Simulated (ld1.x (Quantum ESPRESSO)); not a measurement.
# Pseudopotential generation for astatine: RRKJ, PBE

Aim: build the potential from the settings below, then test how well it stands in for the atom: other configurations, scattering, ghost states and the plane-wave cutoff that it needs.

The numbers are computed with ld1.x (Quantum ESPRESSO) 7.5 (PBE, scalar-relativistic, spin-unpolarised reference atom).

## (1) Settings

The settings as typed:

```
element                 : astatine (At, Z = 85)
type                    : norm-conserving RRKJ (Kleinman–Bylander form)
frozen core             : [Xe] 4f14
valence charge          : 17
reference configuration : 5d10 6s2 6p3 (charge +2)
partial waves           : 6s (bound): rc 1.60 bohr; 6p (bound): rc 1.70 bohr; 5d (bound): rc 1.55 bohr
local potential         : the d channel
core correction         : not asked for
```

The outer shells as boxes (Hund's rule for the drawing; the calculation is spin-unpolarised):

```
[Xe] core
4f [↑↓][↑↓][↑↓][↑↓][↑↓][↑↓][↑↓]
5d [↑↓][↑↓][↑↓][↑↓][↑↓]
6s [↑↓]
6p [↑ ][↑ ][↑ ]
```

The nodes and maxima of the atom's own shells, from an earlier all-electron run, set the scale for the radii.

All-electron outer shells of the reference configuration (PBE, scalar-relativistic, ld1.x):

| shell | level (eV) | outermost node (bohr) | outermost maximum (bohr) |
| --- | --- | --- | --- |
| 5p | -135.97 | 0.46 | 0.82 |
| 5d | -58.65 | 0.49 | 0.97 |
| 6s | -37.24 | 0.93 | 1.68 |
| 6p | -23.07 | 1.07 | 2.08 |
| 5f | -5.56 | 0.54 | 3.43 |

## (2) Generation

File At.in:

```
 &input
   title='At', zed=85., rel=1, dft='PBE', iswitch=3,
   config='[Xe] 4f14 5d10 6s2 6p3',
   nld=3, rlderiv=1.85, eminld=-6.0, emaxld=5.0, deld=0.02
 /
 &inputp
   pseudotype=2, tm=.false., rho0=0.02, lloc=2,
   nlcc=.false.,
   file_pseudopw='At.UPF', file_wfcaegen='ae.wfc', file_wfcncgen='nc.wfc', file_beta='beta', file_chi='chi'
 /
3
6S  1  0   2.00   0.00  1.60  1.60  0.0
6P  2  1   3.00   0.00  1.70  1.70  0.0
5D  3  2  10.00   0.00  1.55  1.55  0.0
 &test
   configts(1)='5d10 6s2 6p3'
 /
```

Command:

```sh
$ ld1.x < At.in > At.out
```

The output, At.out (without the banner and most projector matrices):

```text
     Program LD1 v.7.5
     --------------------------- All-electron run ----------------------------

     At
     scalar relativistic calculation

     atomic number is 85.00
     dft =PBE   lsd =0 sic =0 latt =0  beta=0.20 tr2=1.0E-14
     Exchange-correlation= PBE
                           (   1   4   3   4   0   0   0)
     mesh =1285 r(mesh) = 100.21809 a.u. xmin = -7.00 dx = 0.01250
     1 Ry =  13.60569312 eV, c = 137.03599908

     n l     nl                  e(Ry)          e(Ha)          e(eV)
     1 0     1S 1( 2.00)     -7053.2395     -3526.6198    -95964.2126
     2 0     2S 1( 2.00)     -1279.8187      -639.9093    -17412.8204
     2 1     2P 1( 6.00)     -1088.2784      -544.1392    -14806.7825
     3 0     3S 1( 2.00)      -313.3308      -156.6654     -4263.0828
     3 1     3P 1( 6.00)      -259.0111      -129.5056     -3524.0260
     4 0     4S 1( 2.00)       -74.8810       -37.4405     -1018.8079
     4 1     4P 1( 6.00)       -57.0986       -28.5493      -776.8656
     3 2     3D 1(10.00)      -206.2555      -103.1277     -2806.2485
     5 0     5S 1( 2.00)       -15.1176        -7.5588      -205.6849
     5 1     5P 1( 6.00)        -9.9934        -4.9967      -135.9667
     4 2     4D 1(10.00)       -37.3324       -18.6662      -507.9326
     4 3     4F 1(14.00)       -15.7090        -7.8545      -213.7319
     5 2     5D 1(10.00)        -4.3109        -2.1554       -58.6527
     6 0     6S 1( 2.00)        -2.7370        -1.3685       -37.2390
     6 1     6P 1( 3.00)        -1.6958        -0.8479       -23.0725

     final scf error:  1.7E-15 reached in  26 iterations

     Etot =  -45733.715499 Ry,  -22866.857750 Ha, -622238.898458 eV

     Ekin =   52286.435652 Ry,   26143.217826 Ha,  711393.197977 eV
     Encl = -114518.016996 Ry,  -57259.008498 Ha,-1558096.996296 eV
     Eh   =   17318.946888 Ry,    8659.473444 Ha,  235636.276570 eV
     Exc  =    -821.081044 Ry,    -410.540522 Ha,  -11171.376709 eV

     normalization and overlap integrals

     s(1S/1S) =  1.000000  <r> =   0.0153  <r2> =    0.0003  r(max) =   0.0093
     s(2S/2S) =  1.000000  <r> =   0.0643  <r2> =    0.0049  r(max) =   0.0541
     s(2P/2P) =  1.000000  <r> =   0.0588  <r2> =    0.0042  r(max) =   0.0454
     s(3S/3S) =  1.000000  <r> =   0.1659  <r2> =    0.0315  r(max) =   0.1526
     s(3P/3P) =  1.000000  <r> =   0.1685  <r2> =    0.0329  r(max) =   0.1545
     s(4S/4S) =  1.000000  <r> =   0.3632  <r2> =    0.1488  r(max) =   0.3438
     s(4P/4P) =  1.000000  <r> =   0.3884  <r2> =    0.1713  r(max) =   0.3614
     s(3D/3D) =  1.000000  <r> =   0.1528  <r2> =    0.0273  r(max) =   0.1249
     s(5S/5S) =  1.000000  <r> =   0.7884  <r2> =    0.6954  r(max) =   0.7370
     s(5P/5P) =  1.000000  <r> =   0.8947  <r2> =    0.9003  r(max) =   0.8248
     s(4D/4D) =  1.000000  <r> =   0.4064  <r2> =    0.1903  r(max) =   0.3706
     s(4F/4F) =  1.000000  <r> =   0.4177  <r2> =    0.2071  r(max) =   0.3270
     s(5D/5D) =  1.000000  <r> =   1.1176  <r2> =    1.4315  r(max) =   0.9703
     s(6S/6S) =  1.000000  <r> =   1.8842  <r2> =    3.9733  r(max) =   1.6818
     s(6P/6P) =  1.000000  <r> =   2.3553  <r2> =    6.2361  r(max) =   2.0800

     ------------------------ End of All-electron run ------------------------

     --------------------- Generating NC pseudopotential ---------------------

      Generating local pot.: lloc=2, matching radius rcloc =   1.5500

      Wfc   6S  rcut= 1.620  Estimated cut-off energy=       16.50 Ry
      Using 4 Bessel functions for this wfc, rho(0) = 0.020
      This function has    0 nodes for 0 < r <    1.620

      Wfc   6P  rcut= 1.703  Estimated cut-off energy=       58.15 Ry
      This function has    0 nodes for 0 < r <    1.703

     ------------------- End of pseudopotential generation -------------------

     [... the all-electron block is printed once more ...]


     Computing logarithmic derivative in   1.84710
     Computing logarithmic derivative in   1.84710
     Computing the partial wave expansion
     R is outside the sphere for l=    0 j= 0.00
     R is outside the sphere for l=    1 j= 0.00
       no projector for channel:   2

     ---------------------- Testing the pseudopotential ----------------------

     At
     scalar relativistic calculation

     atomic number is 85.00   valence charge is 17.00
     dft =PBE   lsd =0 sic =0 latt =0  beta=0.20 tr2=1.0E-14
     mesh =1285 r(mesh) = 100.21809 xmin = -7.00 dx = 0.01250

     n l     nl             e AE (Ry)        e PS (Ry)    De AE-PS (Ry)
     3 2     5D   1(10.00)       -4.31089       -4.31091        0.00002
     1 0     6S   1( 2.00)       -2.73701       -2.73703        0.00001
     2 1     6P   1( 3.00)       -1.69580       -1.69580        0.00000

     eps = 5.2E-15  iter = 27

     Etot =  -45733.715499 Ry,  -22866.857750 Ha, -622238.898458 eV
     Etotps =  -188.588034 Ry,     -94.294017 Ha,   -2565.870911 eV

     Ekin =      96.710137 Ry,      48.355068 Ha,    1315.808445 eV
     Encl =    -414.007019 Ry,    -207.003510 Ha,   -5632.852456 eV
     Ehrt =     140.350605 Ry,      70.175302 Ha,    1909.567255 eV
     Ecxc =     -18.079999 Ry,      -9.039999 Ha,    -245.990917 eV
     Epseu=       6.438243 Ry,       3.219122 Ha,      87.596762 eV

     ---------------------- End of pseudopotential test ----------------------
```

It took 2.2 s on 1 thread of Neoverse-V2, shared host. This counts the later configuration tests of the new file too.

Partial waves on a coarse radial grid (AE all-electron, PS pseudo):

```tsv
r (bohr)	6p AE	6p PS
0.085	-0.0934	0.0068
0.170	-0.0687	0.0261
0.255	0.2009	0.0550
0.340	0.2201	0.0894
0.425	0.0484	0.1246
0.510	-0.1576	0.1568
0.595	-0.3079	0.1833
0.680	-0.3752	0.2034
0.765	-0.3660	0.2182
0.850	-0.2989	0.2310
0.935	-0.1948	0.2456
1.020	-0.0712	0.2661
1.105	0.0582	0.2960
1.190	0.1842	0.3369
1.275	0.3010	0.3884
1.360	0.4051	0.4482
1.445	0.4950	0.5120
1.530	0.5703	0.5749
1.615	0.6315	0.6321
1.700	0.6794	0.6794
1.785	0.7150	0.7150
1.870	0.7397	0.7397
1.955	0.7547	0.7547
2.040	0.7611	0.7611
2.125	0.7602	0.7602
2.210	0.7531	0.7531
```

## (3) Configuration tests

File At.test.in:

```
 &input
   title='At', zed=85., rel=1, dft='PBE', iswitch=2,
   config='[Xe] 4f14 5d10 6s2 6p3'
 /
 &test
   file_pseudo='At.UPF', nconf=8,
   configts(1)='5d10 6s2 6p3',
   configts(2)='5d10 6s2 6p5',
   configts(3)='5d10 6s2 6p4',
   configts(4)='5d10 6s2 6p2',
   configts(5)='5d9 6s2 6p5',
   configts(6)='5d9 6s2 6p6',
   configts(7)='5d10 6s2 6p5.3',
   configts(8)='5d10 6s1 6p6'
 /
```

Command:

```sh
$ ld1.x < At.test.in > At.test.out
```

At.test.out, the pseudopotential blocks:

```text
     ---------------------- Testing the pseudopotential ----------------------

     At
     scalar relativistic calculation

     atomic number is 85.00   valence charge is 17.00
     dft =PBE   lsd =0 sic =0 latt =0  beta=0.20 tr2=1.0E-14
     mesh =1285 r(mesh) = 100.21809 xmin = -7.00 dx = 0.01250

     n l     nl             e AE (Ry)        e PS (Ry)    De AE-PS (Ry)
     3 2     5D   1(10.00)       -4.31089       -4.31091        0.00002
     1 0     6S   1( 2.00)       -2.73701       -2.73703        0.00001
     2 1     6P   1( 3.00)       -1.69580       -1.69580        0.00000

     eps = 3.9E-15  iter = 16

     Etot =  -45733.715500 Ry,  -22866.857750 Ha, -622238.898465 eV
     Etotps =  -188.588034 Ry,     -94.294017 Ha,   -2565.870921 eV

     Ekin =      96.710136 Ry,      48.355068 Ha,    1315.808438 eV
     Encl =    -414.007020 Ry,    -207.003510 Ha,   -5632.852463 eV
     Ehrt =     140.350605 Ry,      70.175302 Ha,    1909.567258 eV
     Ecxc =     -18.079999 Ry,      -9.039999 Ha,    -245.990917 eV
     Epseu=       6.438243 Ry,       3.219122 Ha,      87.596762 eV

     ---------------------- End of pseudopotential test ----------------------

     ---------------------- Testing the pseudopotential ----------------------

     At
     [...]
     n l     nl             e AE (Ry)        e PS (Ry)    De AE-PS (Ry)
     3 2     5D   1(10.00)       -2.91229       -2.89955       -0.01273  !
     1 0     6S   1( 2.00)       -1.42396       -1.41997       -0.00399
     2 1     6P   1( 5.00)       -0.49001       -0.48749       -0.00251

     eps = 7.4E-15  iter = 20

     Etot =  -45735.860677 Ry,  -22867.930339 Ha, -622268.085088 eV
     Etotps =  -190.731481 Ry,     -95.365741 Ha,   -2595.034000 eV
     dEtot_ae =      -2.145177 Ry
     dEtot_ps =      -2.143447 Ry,   Delta E=      -0.001730 Ry

     [...]
     ---------------------- End of pseudopotential test ----------------------

     ---------------------- Testing the pseudopotential ----------------------

     At
     [...]
     n l     nl             e AE (Ry)        e PS (Ry)    De AE-PS (Ry)
     3 2     5D   1(10.00)       -3.57084       -3.56503       -0.00580  !
     1 0     6S   1( 2.00)       -2.04817       -2.04595       -0.00222
     2 1     6P   1( 4.00)       -1.06332       -1.06184       -0.00148

     eps = 6.1E-15  iter = 17

     Etot =  -45735.090097 Ry,  -22867.545049 Ha, -622257.600817 eV
     Etotps =  -189.962605 Ry,     -94.981303 Ha,   -2584.572909 eV
     dEtot_ae =      -1.374597 Ry
     dEtot_ps =      -1.374571 Ry,   Delta E=      -0.000027 Ry

     [...]
     ---------------------- End of pseudopotential test ----------------------

     ---------------------- Testing the pseudopotential ----------------------

     At
     [...]
     n l     nl             e AE (Ry)        e PS (Ry)    De AE-PS (Ry)
     3 2     5D   1(10.00)       -5.11648       -5.11839        0.00191
     1 0     6S   1( 2.00)       -3.47531       -3.47658        0.00126
     2 1     6P   1( 2.00)       -2.37418       -2.37462        0.00045

     eps = 3.5E-15  iter = 16

     Etot =  -45731.684975 Ry,  -22865.842487 Ha, -622211.271761 eV
     Etotps =  -186.556091 Ry,     -93.278046 Ha,   -2538.224925 eV
     dEtot_ae =       2.030525 Ry
     dEtot_ps =       2.031943 Ry,   Delta E=      -0.001418 Ry

     [...]
     ---------------------- End of pseudopotential test ----------------------

     ---------------------- Testing the pseudopotential ----------------------

     At
     [...]
     n l     nl             e AE (Ry)        e PS (Ry)    De AE-PS (Ry)
     3 2     5D   1( 9.00)       -3.92796       -3.97583        0.04788  !
     1 0     6S   1( 2.00)       -2.20735       -2.21381        0.00646  !
     2 1     6P   1( 5.00)       -1.15828       -1.16009        0.00181

     eps = 1.9E-15  iter = 17

     Etot =  -45732.452603 Ry,  -22866.226301 Ha, -622221.715877 eV
     Etotps =  -187.304026 Ry,     -93.652013 Ha,   -2548.401101 eV
     dEtot_ae =       1.262897 Ry
     dEtot_ps =       1.284008 Ry,   Delta E=      -0.021111 Ry

     [...]
     ---------------------- End of pseudopotential test ----------------------

     ---------------------- Testing the pseudopotential ----------------------

     At
     [...]
     n l     nl             e AE (Ry)        e PS (Ry)    De AE-PS (Ry)
     3 2     5D   1( 9.00)       -3.24909       -3.29449        0.04539  !
     1 0     6S   1( 2.00)       -1.56272       -1.56783        0.00511  !
     2 1     6P   1( 6.00)       -0.56167       -0.56325        0.00159

     eps = 4.8E-15  iter = 20

     Etot =  -45733.306844 Ry,  -22866.653422 Ha, -622233.338416 eV
     Etotps =  -188.160429 Ry,     -94.080214 Ha,   -2560.053050 eV
     dEtot_ae =       0.408656 Ry
     dEtot_ps =       0.427606 Ry,   Delta E=      -0.018950 Ry

     [...]
     ---------------------- End of pseudopotential test ----------------------

     ---------------------- Testing the pseudopotential ----------------------

     At
     [...]
     n l     nl             e AE (Ry)        e PS (Ry)    De AE-PS (Ry)
     3 2     5D   1(10.00)       -2.73457       -2.72007       -0.01450  !
     1 0     6S   1( 2.00)       -1.25310       -1.24888       -0.00421
     2 1     6P   1( 5.30)       -0.33280       -0.33025       -0.00255

     eps = 6.1E-15  iter = 21

     Etot =  -45735.983842 Ry,  -22867.991921 Ha, -622269.760839 eV
     Etotps =  -190.853942 Ry,     -95.426971 Ha,   -2596.700165 eV
     dEtot_ae =      -2.268343 Ry
     dEtot_ps =      -2.265908 Ry,   Delta E=      -0.002435 Ry

     [...]
     ---------------------- End of pseudopotential test ----------------------

     ---------------------- Testing the pseudopotential ----------------------

     At
     [...]
     n l     nl             e AE (Ry)        e PS (Ry)    De AE-PS (Ry)
     3 2     5D   1(10.00)       -3.02569       -3.01629       -0.00940  !
     1 0     6S   1( 1.00)       -1.49306       -1.49008       -0.00298
     2 1     6P   1( 6.00)       -0.53576       -0.53402       -0.00174

     eps = 3.6E-15  iter = 23

     Etot =  -45734.915100 Ry,  -22867.457550 Ha, -622255.219860 eV
     Etotps =  -189.787130 Ry,     -94.893565 Ha,   -2582.185447 eV
     dEtot_ae =      -1.199600 Ry
     dEtot_ps =      -1.199096 Ry,   Delta E=      -0.000505 Ry

     [...]
     ---------------------- End of pseudopotential test ----------------------
```

Excitation and ionisation energies from 5d10 6s2 6p3, with the error of the potential. The frozen-core shift comes from a second all-electron run, not shown, with the core orbitals held at their reference shape; it is that run's ΔE less the relaxed one.

| valence configuration | charge | ΔE all-electron (eV) | error AE − PS (meV) | frozen-core shift (meV) |
| --- | --- | --- | --- | --- |
| 5d10 6s2 6p5 | 0 | -29.187 | -24 | -11 |
| 5d10 6s2 6p4 | +1 | -18.702 | -0.4 | -7.4 |
| 5d10 6s2 6p2 | +3 | 27.627 | -19 | +13 |
| 5d9 6s2 6p5 | +1 | 17.183 | -287 | +73 |
| 5d9 6s2 6p6 | 0 | 5.560 | -258 | +64 |
| 5d10 6s2 6p5.3 | -0.3 | -30.862 | -33 | -12 |
| 5d10 6s1 6p6 | 0 | -16.321 | -6.9 | -11 |

## (4) Scattering by logarithmic derivatives

Taken from the files of the generation run. The phase is arctan(r·u′/u) with u = r·R, unwrapped, with energies in Ry. A pole is an energy at which the radial function vanishes at the test radius. The pseudo phase is shifted by a multiple of π to meet the all-electron one at the reference energy. Levels narrower than the energy grid can be missing from the poles. The last column is the largest difference on the grid between −1 and +1 Ry.

| channel | radius (bohr) | reference (Ry) | poles AE | poles PS | window around the reference with phases within 0.05 rad (Ry) | largest difference near zero (rad) |
| --- | --- | --- | --- | --- | --- | --- |
| s | 1.85 | -2.74 | 2.22 | 1.75 | below 3.6 | 0.014 |
| p | 1.85 | -1.70 | none | -3.41 | -2.8 to -0.4 | 0.054 |
| d | 1.85 | -4.31 | -3.61 | -3.61 | below 1.7 | 0.017 |

Phases (rad) along the scan:

```tsv
E (Ry)	p AE	p PS	s AE	s PS
-6.00	1.298	4.391	1.169	1.166
-5.48	1.274	4.363	1.110	1.106
-4.96	1.245	4.325	1.024	1.020
-4.44	1.210	4.269	0.891	0.886
-3.92	1.165	4.151	0.664	0.659
-3.40	1.105	1.532	0.265	0.262
-2.88	1.020	1.074	-0.307	-0.307
-2.36	0.894	0.907	-0.788	-0.789
-1.84	0.690	0.691	-1.071	-1.074
-1.32	0.352	0.358	-1.234	-1.239
-0.80	-0.138	-0.105	-1.336	-1.343
-0.28	-0.615	-0.563	-1.405	-1.414
0.24	-0.935	-0.883	-1.456	-1.467
0.76	-1.127	-1.084	-1.495	-1.509
1.28	-1.249	-1.212	-1.526	-1.543
1.80	-1.331	-1.300	-1.552	-1.573
2.32	-1.389	-1.363	-1.575	-1.601
2.84	-1.434	-1.412	-1.595	-1.629
3.36	-1.469	-1.450	-1.614	-1.658
3.88	-1.498	-1.482	-1.632	-1.690
4.40	-1.522	-1.508	-1.650	-1.728
4.92	-1.543	-1.532	-1.668	-1.779
```

## (5) Plane-wave convergence, by spherical Bessel functions

A separate test, outside the generator: the pseudo-atom's Hamiltonian at the reference potential is diagonalised in spherical Bessel functions j_l(qr) that vanish at 20 bohr, with q² up to the cutoff.

All-electron valence levels (Ry): 6s -2.7370, 6p -1.6958, 5d -4.3109. The lowest levels of each channel (Ry) by cutoff; the last column sums, over occupied levels, occupation times the distance from the level at 400 Ry. A positive value at high cutoff is not a bound level.

```tsv
cutoff (Ry)	s #1	s #2	p #1	p #2	d #1	f #1	Σ f·Δε (mRy)
8	-2.7196	-1.9464	-1.6477	-0.5630	-1.7281	-0.3571	26007.6
15	-5.8491	-2.6927	-1.7093	-0.5710	-2.7067	-0.3758	16170.8
25	-9.4550	-2.7135	-1.8167	-1.2409	-3.7096	-0.3941	6423.0
40	-10.6713	-2.7347	-3.2572	-1.6936	-4.2411	-0.4087	709.8
50	-10.7321	-2.7366	-3.4551	-1.6955	-4.2995	-0.4121	115.7
70	-10.7356	-2.7370	-3.4760	-1.6958	-4.3106	-0.4131	3.0
100	-10.7372	-2.7371	-3.4762	-1.6958	-4.3108	-0.4132	1.3
110	-10.7375	-2.7371	-3.4763	-1.6958	-4.3109	-0.4132	0.7
140	-10.7377	-2.7371	-3.4766	-1.6959	-4.3109	-0.4132	0.1
400	-10.7377	-2.7371	-3.4766	-1.6959	-4.3109	-0.4132	0.0
```

The sum stays within 10 mRy from 70 Ry and within 1 mRy from 110 Ry. The sum leaves out empty levels, which can need more. Ghost test: ghost states, bound below the all-electron valence or empty levels of the same l: s at -146.1 eV, p at -47.3 eV.

## (6) Summary of results

| quantity | value |
| --- | --- |
| cutoffs for 10 and 1 mRy, occupied levels | 70 Ry and 110 Ry |
| bound ghosts | s at -146.09 eV, p at -47.30 eV |
| largest test error (AE − PS) | -287 meV, for 5d9 6s2 6p5 |
| largest phase difference near zero energy, channels read | 0.054 rad |

In words: It has a bound ghost (s, p), a state that the atom doesn't have, and that rules the file out. By total energies transferability is poor: the largest error is 287 meV on 17.2 eV, for 5d9 6s2 6p5. By its cutoff, 70 Ry for the looser tolerance, it is of middling hardness. The slowest occupied level is 5d: taken alone it needs 70 Ry to come within 1 mRy, against 50 Ry for 6s. Of the channels read, p scatters worst near zero energy, by up to 0.05 rad. In the s channel the atom's pole at 2.22 Ry sits lower, at 1.75 Ry, in the pseudo curve. The pseudo curves have a pole with no partner nearby in the atom's: p at -3.41 Ry. All of this concerns the isolated atom, not yet a solid.
